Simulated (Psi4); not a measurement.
# BrCl (bromine chloride) at PBE0/def2-TZVPD (sweep point 5)

Aim: the vertical ionisation energy of BrCl (bromine chloride) at PBE0/def2-TZVPD (sweep point 5), from 2 runs. 

The calculation is run with Psi4 1.11.

4 further runs of the same task are left out: 4 set aside as unsound or not needed.

## (1) The structure to begin with

BrCl: 2 atoms, total charge 0, spin state singlet. SMILES: `ClBr`. Geometry: the measured bond length.

Bond lengths: Cl1–Br2 2.136 Å.

## (2) A single-point energy at PBE0/def2-TZVPD (sweep point 5)

calc.in

```
memory 1600 mb

molecule system {
  0 1
  Cl     0.00000000     0.00000000     0.00000000
  Br     0.00000000     0.00000000     4.03657783
  units bohr
  symmetry c1
}

set {
  puream true
  scf_type pk
  dft_radial_points 75
  dft_spherical_points 302
}

E, wfn = energy('pbe0/def2-TZVPD', return_wfn=True)
```

Launch:

```bash
$ psi4 -i calc.in -o calc.out -n 1
```

calc.out:

```text
Psi4 1.11 release

   => Loading Basis Set <=

    Name: DEF2-TZVPD
    Role: ORBITAL
    Keyword: BASIS

         ---------------------------------------------------------
                                   SCF
                              RKS Reference
                        1 Threads,   1525 MiB Core
         ---------------------------------------------------------

  ==> Geometry <==

    Molecular point group: c1
    Full point group: C_inf_v

    Geometry (in Bohr), charge = 0, multiplicity = 1:

       Center              X                  Y                   Z               Mass
    ------------   -----------------  -----------------  -----------------  -----------------
         CL           0.000000000000     0.000000000000    -2.797154018356    34.968852682000
         BR           0.000000000000     0.000000000000     1.239423811644    78.918337600000

  Running in c1 symmetry.

  Rotational constants: A = ************  B =      0.15247  C =      0.15247 [cm^-1]
  Rotational constants: A = ************  B =   4570.92230  C =   4570.92230 [MHz]
  Nuclear repulsion =  147.402087872042841

  Charge       = 0
  Multiplicity = 1
  Electrons    = 52
  Nalpha       = 26
  Nbeta        = 26

  ==> Algorithm <==

  SCF Algorithm Type is PK.
  DIIS enabled.
  MOM disabled.
  Fractional occupation disabled.
  Guess Type is SAD.
  Energy threshold   = 1.00e-06
  Density threshold  = 1.00e-06
  Integral threshold = 1.00e-12

  ==> Primary Basis <==

  Basis Set: DEF2-TZVPD
    Blend: DEF2-TZVPD
    Number of shells: 35
    Number of basis functions: 103
    Number of Cartesian functions: 117
    Spherical Harmonics?: true
    Max angular momentum: 3

  ==> DFT Potential <==

   => LibXC <=

    Version 7.1.2

   => Composite Functional: PBE0 <=

    PBE0 Hyb-GGA Exchange-Correlation Functional

    Deriv               =              1
    GGA                 =           TRUE
    Meta                =          FALSE

    Exchange Hybrid     =           TRUE
    MP2 Hybrid          =          FALSE

   => Exchange Functionals <=

    0.7500   Perdew, Burke & Ernzerhof

   => Exact (HF) Exchange <=

    0.2500               HF

   => Correlation Functionals <=

    1.0000   Perdew, Burke & Ernzerhof

   => LibXC Density Thresholds  <==

    XC_HYB_GGA_XC_PBEH:  1.00E-15

   => Molecular Quadrature <=

    Radial Scheme          =       TREUTLER
    Pruning Scheme         =           NONE
    Nuclear Scheme         =       TREUTLER

    Blocking Scheme        =         OCTREE
    BS radius alpha        =              1
    Pruning alpha          =              1
    Radial Points          =             75
    Spherical Points       =            302
    Total Points           =          44268
    Total Blocks           =            429
    Max Points             =            255
    Max Functions          =             98
    Weights Tolerance      =       1.00E-15

  ==> Integral Setup <==

  Using in-core PK algorithm.
   Calculation information:
      Number of atoms:                   2
      Number of AO shells:              35
      Number of primitives:             72
      Number of atomic orbitals:       117
      Number of basis functions:       103

      Integral cutoff                 1.00e-12
      Number of threads:                 1

  Performing in-core PK
  Using 28692092 doubles for integral storage.
  We computed 183633 shell quartets total.
  Whereas there are 198765 unique shell quartets.

  ==> DiskJK: Disk-Based J/K Matrices <==

    J tasked:                  Yes
    K tasked:                  Yes
    wK tasked:                  No
    Memory [MiB]:             1036
    Schwarz Cutoff:          1E-12

  Cached 100.0% of DFT collocation blocks in 0.105 [GiB].

  Minimum eigenvalue in the overlap matrix is 1.8555571848E-03.
  Reciprocal condition number of the overlap matrix is 4.0365587502E-04.
    Using symmetric orthogonalization.

  ==> Pre-Iterations <==

  SCF Guess: Superposition of Atomic Densities via on-the-fly atomic UHF (no occupation information).

   -------------------------
    Irrep   Nso     Nmo
   -------------------------
     A        103     103
   -------------------------
    Total     103     103
   -------------------------

  ==> Iterations <==

                        Total Energy        Delta E     RMS |[F,P]|

   @RKS iter SAD: -3032.33561982778292   -3.03234e+03   0.00000e+00
   @RKS iter   1: -3033.61261903225932   -1.27700e+00   1.43307e-02 ADIIS/DIIS
   @RKS iter   2: -3033.64403697189346   -3.14179e-02   1.29929e-02 ADIIS/DIIS
   @RKS iter   3: -3033.88806071841873   -2.44024e-01   1.41267e-03 ADIIS/DIIS
   @RKS iter   4: -3033.89884980515399   -1.07891e-02   3.88768e-04 ADIIS/DIIS
   @RKS iter   5: -3033.89975079894930   -9.00994e-04   6.57333e-05 DIIS
   @RKS iter   6: -3033.89977471398743   -2.39150e-05   1.05892e-05 DIIS
   @RKS iter   7: -3033.89977528522695   -5.71240e-07   1.56664e-06 DIIS
   @RKS iter   8: -3033.89977529778571   -1.25588e-08   2.61935e-07 DIIS
  Energy and wave function converged.

  ==> Post-Iterations <==

   Electrons on quadrature grid:
      Ntotal   =   52.0000027502 ; deviation = 2.750e-06

    Orbital Energies [Eh]
    ---------------------

    Doubly Occupied:

       1A   -483.313989     2A   -101.751242     3A    -62.712457
       4A    -56.487683     5A    -56.482032     6A    -56.482032
       7A     -9.574596     8A     -8.830457     9A     -7.311379
      10A     -7.299074    11A     -7.299074    12A     -6.645712
      13A     -6.627804    14A     -6.627804    15A     -2.730387
      16A     -2.725321    17A     -2.725321    18A     -2.710808
      19A     -2.710797    20A     -0.921119    21A     -0.769668
      22A     -0.465947    23A     -0.404990    24A     -0.404990
      25A     -0.308640    26A     -0.308640

    Virtual:

      27A     -0.125719    28A      0.034783    29A      0.036239
      30A      0.045180    31A      0.045180    32A      0.060750
      33A      0.079508    34A      0.079508    35A      0.117506
      36A      0.117506    37A      0.151072    38A      0.151072
      39A      0.182771    40A      0.210963    41A      0.220361
      42A      0.220361    43A      0.244237    44A      0.269394
      45A      0.269394    46A      0.353193    47A      0.353193
      48A      0.428715    49A      0.434842    50A      0.434842
      51A      0.437208    52A      0.437208    53A      0.490247
      54A      0.554029    55A      0.554029    56A      0.591916
      57A      0.591917    58A      0.646952    59A      0.646952
      60A      0.653653    61A      0.680616    62A      0.838888
      63A      1.175075    64A      1.415564    65A      1.415840
      66A      1.415840    67A      1.469167    68A      1.469167
      69A      1.480959    70A      1.480960    71A      1.503780
      72A      1.503780    73A      1.557661    74A      1.557661
      75A      1.652684    76A      1.652684    77A      1.684472
      78A      1.905501    79A      1.909461    80A      1.909494
      81A      1.950660    82A      1.950660    83A      2.020617
      84A      2.069733    85A      2.069733    86A      2.089628
      87A      2.089628    88A      2.300712    89A      2.300712
      90A      2.403255    91A      2.417861    92A      2.417861
      93A      3.154972    94A      4.111577    95A      4.111660
      96A      4.129596    97A      4.129596    98A      4.393776
      99A      7.451833   100A     10.792628   101A     10.792628
     102A     11.094658   103A     24.947403

    Final Occupation by Irrep:
              A
    DOCC [    26 ]
    NA   [    26 ]
    NB   [    26 ]

  @RKS Final Energy: -3033.89977529778571

   => Energetics <=

    Nuclear Repulsion Energy =            147.4020878720428414
    One-Electron Energy =               -4510.4469523420157202
    Two-Electron Energy =                1418.9820016915327869
    DFT Exchange-Correlation Energy =     -89.8369125193463844
    Empirical Dispersion Energy =           0.0000000000000000
    VV10 Nonlocal Energy =                  0.0000000000000000
    Total Energy =                      -3033.8997752977861637

Computation Completed

Properties will be evaluated at   0.000000,   0.000000,   0.000000 [a0]

Properties computed using the SCF density matrix

 Multipole Moments:

 ------------------------------------------------------------------------------------
     Multipole            Electronic (a.u.)      Nuclear  (a.u.)        Total (a.u.)
 ------------------------------------------------------------------------------------

 L = 1.  Multiply by 2.5417464519 to convert [e a0] to [Debye]
 Dipole X            :          0.0000000            0.0000000            0.0000000
 Dipole Y            :          0.0000000            0.0000000            0.0000000
 Dipole Z            :          4.3504920           -4.1717849            0.1787071
 Magnitude           :                                                    0.1787071

 ------------------------------------------------------------------------------------

	total time  =          3 seconds =       0.05 minutes

    Psi4 run time: 0:00:02.70
```

It took 3.6 s on 1 thread of Intel Xeon 6975P-C (Granite Rapids), shared host; peak memory 0.55 GiB.

[end of part 1 of 2]
